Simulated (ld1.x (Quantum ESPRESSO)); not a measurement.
# A TM potential for Eu, from input to tests

Aim: build the potential from the settings below, then test how well it stands in for the atom: other configurations, scattering, ghost states and the plane-wave cutoff that it needs.

Method: ld1.x (Quantum ESPRESSO) 7.5, PBEsol, scalar-relativistic.

### Step 1. Starting point

The settings as typed:

| Property | Result |
| --- | --- |
| element | europium (Eu, Z = 63) |
| type | norm-conserving Troullier–Martins (Kleinman–Bylander form) |
| frozen core | [Xe] |
| valence charge | 9 |
| reference configuration | 4f7 5d0 6s2 6p0 |
| partial waves | 6s (bound): rc 3.15 bohr; 6p (bound, empty): rc 4.20 bohr; 5d (bound, empty): rc 3.40 bohr; 4f (bound): rc 0.80 bohr |
| local potential | all-electron potential smoothed inside 3.25 bohr (lloc = -1) |
| core correction | not asked for |

The outer shells as boxes (Hund's rule for the drawing; the calculation is spin-unpolarised):

```
[Xe] core
4f [↑ ][↑ ][↑ ][↑ ][↑ ][↑ ][↑ ]
5d [  ][  ][  ][  ][  ]
6s [↑↓]
6p [  ][  ][  ]
```

### Step 2. Generating the potential

Eu.in

```
 &input
   title='Eu', zed=63., rel=1, dft='PBESOL', iswitch=3,
   config='[Xe] 4f7 5d0 6s2 6p0',
   nld=4, rlderiv=4.55, eminld=-2.0, emaxld=5.0, deld=0.02
 /
 &inputp
   pseudotype=2, tm=.true., lloc=-1, rcloc=3.25,
   nlcc=.false.,
   file_pseudopw='Eu.UPF', file_wfcaegen='ae.wfc', file_wfcncgen='nc.wfc', file_beta='beta', file_chi='chi'
 /
4
6S  1  0   2.00   0.00  3.15  3.15  0.0
6P  2  1   0.00   0.00  4.20  4.20  0.0
5D  3  2   0.00   0.00  3.40  3.40  0.0
4F  4  3   7.00   0.00  0.80  0.80  0.0
 &test
   configts(1)='4f7 5d0 6s2 6p0'
 /
```

Command:

```
$ ld1.x < Eu.in > Eu.out
```

Output in Eu.out (without the banner and most projector matrices):

```text
     Program LD1 v.7.5
     --------------------------- All-electron run ----------------------------

     Eu
     scalar relativistic calculation

     atomic number is 63.00
     dft =PBESOL   lsd =0 sic =0 latt =0  beta=0.20 tr2=1.0E-14
     Exchange-correlation= PBESOL
                           (   1   4  10   8   0   0   0)
     mesh =1261 r(mesh) = 100.16965 a.u. xmin = -7.00 dx = 0.01250
     1 Ry =  13.60569312 eV, c = 137.03599908

     n l     nl                  e(Ry)          e(Ha)          e(eV)
     1 0     1S 1( 2.00)     -3553.7309     -1776.8654    -48350.9715
     2 0     2S 1( 2.00)      -583.5895      -291.7948     -7940.1398
     2 1     2P 1( 6.00)      -520.0039      -260.0019     -7075.0130
     3 0     3S 1( 2.00)      -128.4046       -64.2023     -1747.0340
     3 1     3P 1( 6.00)      -108.6199       -54.3100     -1477.8492
     4 0     4S 1( 2.00)       -25.4729       -12.7365      -346.5767
     4 1     4P 1( 6.00)       -18.9645        -9.4823      -258.0254
     3 2     3D 1(10.00)       -82.1628       -41.0814     -1117.8816
     5 0     5S 1( 2.00)        -3.2852        -1.6426       -44.6975
     5 1     5P 1( 6.00)        -1.7487        -0.8743       -23.7917
     4 2     4D 1(10.00)        -9.9012        -4.9506      -134.7128
     4 3     4F 1( 7.00)        -0.2026        -0.1013        -2.7562
     5 2     5D 1( 0.00)        -0.1157        -0.0579        -1.5748
     6 0     6S 1( 2.00)        -0.2676        -0.1338        -3.6408
     6 1     6P 1( 0.00)        -0.0867        -0.0433        -1.1793

     final scf error:  7.2E-15 reached in  32 iterations

     Etot =  -21680.610364 Ry,  -10840.305182 Ha, -294979.731335 eV

     Ekin =   23227.303023 Ry,   11613.651512 Ha,  316023.557008 eV
     Encl =  -52855.098254 Ry,  -26427.549127 Ha, -719130.246825 eV
     Eh   =    8423.628362 Ry,    4211.814181 Ha,  114609.302478 eV
     Exc  =    -476.443496 Ry,    -238.221748 Ha,   -6482.343996 eV

     normalization and overlap integrals

     s(1S/1S) =  1.000000  <r> =   0.0223  <r2> =    0.0007  r(max) =   0.0142
     s(2S/2S) =  1.000000  <r> =   0.0951  <r2> =    0.0107  r(max) =   0.0806
     s(2P/2P) =  1.000000  <r> =   0.0839  <r2> =    0.0086  r(max) =   0.0652
     s(3S/3S) =  1.000000  <r> =   0.2497  <r2> =    0.0712  r(max) =   0.2304
     s(3P/3P) =  1.000000  <r> =   0.2481  <r2> =    0.0713  r(max) =   0.2247
     s(4S/4S) =  1.000000  <r> =   0.5662  <r2> =    0.3618  r(max) =   0.5256
     s(4P/4P) =  1.000000  <r> =   0.5996  <r2> =    0.4089  r(max) =   0.5526
     s(3D/3D) =  1.000000  <r> =   0.2260  <r2> =    0.0600  r(max) =   0.1839
     s(5S/5S) =  1.000000  <r> =   1.3804  <r2> =    2.1459  r(max) =   1.2298
     s(5P/5P) =  1.000000  <r> =   1.6302  <r2> =    3.0283  r(max) =   1.4111
     s(4D/4D) =  1.000000  <r> =   0.6543  <r2> =    0.4971  r(max) =   0.5737
     s(4F/4F) =  1.000001  <r> =   0.9775  <r2> =    1.3478  r(max) =   0.5956
     s(5D/5D) =  1.000000  <r> =   3.3501  <r2> =   14.2201  r(max) =   2.1584
     s(6S/6S) =  1.000000  <r> =   4.2464  <r2> =   20.4952  r(max) =   3.6034
     s(6P/6P) =  1.000000  <r> =   5.9634  <r2> =   41.0214  r(max) =   4.8640

     ------------------------ End of All-electron run ------------------------

     --------------------- Generating NC pseudopotential ---------------------

      Generating local potential from pseudized AE potential:
      Matching radius rcloc =   3.2500

      Local pseudo, rcloc= 3.260 Estimated cut-off energy=     2.25 Ry

      Wfc   6S  rcut= 3.180  Using Troullier-Martins method

      Wfc   6P  rcut= 4.187  Using Troullier-Martins method

      Wfc   5D  rcut= 3.428  Using Troullier-Martins method

      Wfc   4F  rcut= 0.804  Using Troullier-Martins method

     ------------------- End of pseudopotential generation -------------------

     [... the all-electron block is printed once more ...]


     Computing logarithmic derivative in   4.54094
     Message from routine run_pseudo:
     Warning: convergence not achieved
     Computing logarithmic derivative in   4.54094
     Computing the partial wave expansion
     R is outside the sphere for l=    0 j= 0.00
     R is outside the sphere for l=    1 j= 0.00
     R is outside the sphere for l=    2 j= 0.00
     R is outside the sphere for l=    3 j= 0.00

     ---------------------- Testing the pseudopotential ----------------------

     Eu
     scalar relativistic calculation

     atomic number is 63.00   valence charge is  9.00
     dft =PBESOL   lsd =0 sic =0 latt =0  beta=0.20 tr2=1.0E-14
     mesh =1261 r(mesh) = 100.16965 xmin = -7.00 dx = 0.01250

     n l     nl             e AE (Ry)        e PS (Ry)    De AE-PS (Ry)
     4 3     4F   1( 7.00)       -0.20258       -0.20213       -0.00045
     3 2     5D   1( 0.00)       -0.11575       -0.11575       -0.00000
     1 0     6S   1( 2.00)       -0.26760       -0.26760        0.00000
     2 1     6P   1( 0.00)       -0.08668       -0.08668       -0.00000

     eps = 5.2E-10  iter =201

     Etot =  -21680.610364 Ry,  -10840.305182 Ha, -294979.731335 eV
     Etotps =   -54.737867 Ry,     -27.368933 Ha,    -744.746614 eV

     Ekin =     226.111119 Ry,     113.055559 Ha,    3076.398495 eV
     Encl =    -119.672546 Ry,     -59.836273 Ha,   -1628.227931 eV
     Ehrt =      56.019352 Ry,      28.009676 Ha,     762.182117 eV
     Ecxc =     -10.650219 Ry,      -5.325109 Ha,    -144.903610 eV
     Epseu=    -206.545573 Ry,    -103.272787 Ha,   -2810.195685 eV

     ---------------------- End of pseudopotential test ----------------------
```

It took 4.1 s on 1 thread of Neoverse-N1, shared host. This counts the later configuration tests of the new file too.

All-electron and pseudo partial waves u(r) = r·R(r), from the program's wave files:

| r (bohr) | 4f AE | 4f PS |
| --- | --- | --- |
| 0.210 | 0.3777 | 0.2163 |
| 0.420 | 0.9159 | 0.9596 |
| 0.630 | 1.0219 | 1.0325 |
| 0.840 | 0.9198 | 0.9198 |
| 1.050 | 0.7735 | 0.7735 |
| 1.260 | 0.6370 | 0.6370 |
| 1.470 | 0.5218 | 0.5218 |
| 1.680 | 0.4280 | 0.4280 |
| 1.890 | 0.3525 | 0.3525 |
| 2.100 | 0.2919 | 0.2919 |
| 2.310 | 0.2432 | 0.2432 |
| 2.520 | 0.2040 | 0.2040 |
| 2.730 | 0.1724 | 0.1724 |
| 2.940 | 0.1467 | 0.1467 |
| 3.150 | 0.1256 | 0.1256 |
| 3.360 | 0.1083 | 0.1083 |
| 3.570 | 0.0939 | 0.0939 |
| 3.780 | 0.0818 | 0.0818 |
| 3.990 | 0.0716 | 0.0716 |
| 4.200 | 0.0628 | 0.0628 |
| 4.410 | 0.0553 | 0.0553 |
| 4.620 | 0.0488 | 0.0488 |
| 4.830 | 0.0431 | 0.0431 |
| 5.040 | 0.0381 | 0.0381 |
| 5.250 | 0.0337 | 0.0337 |
| 5.460 | 0.0299 | 0.0299 |

(Continued in part 2 of 2.)
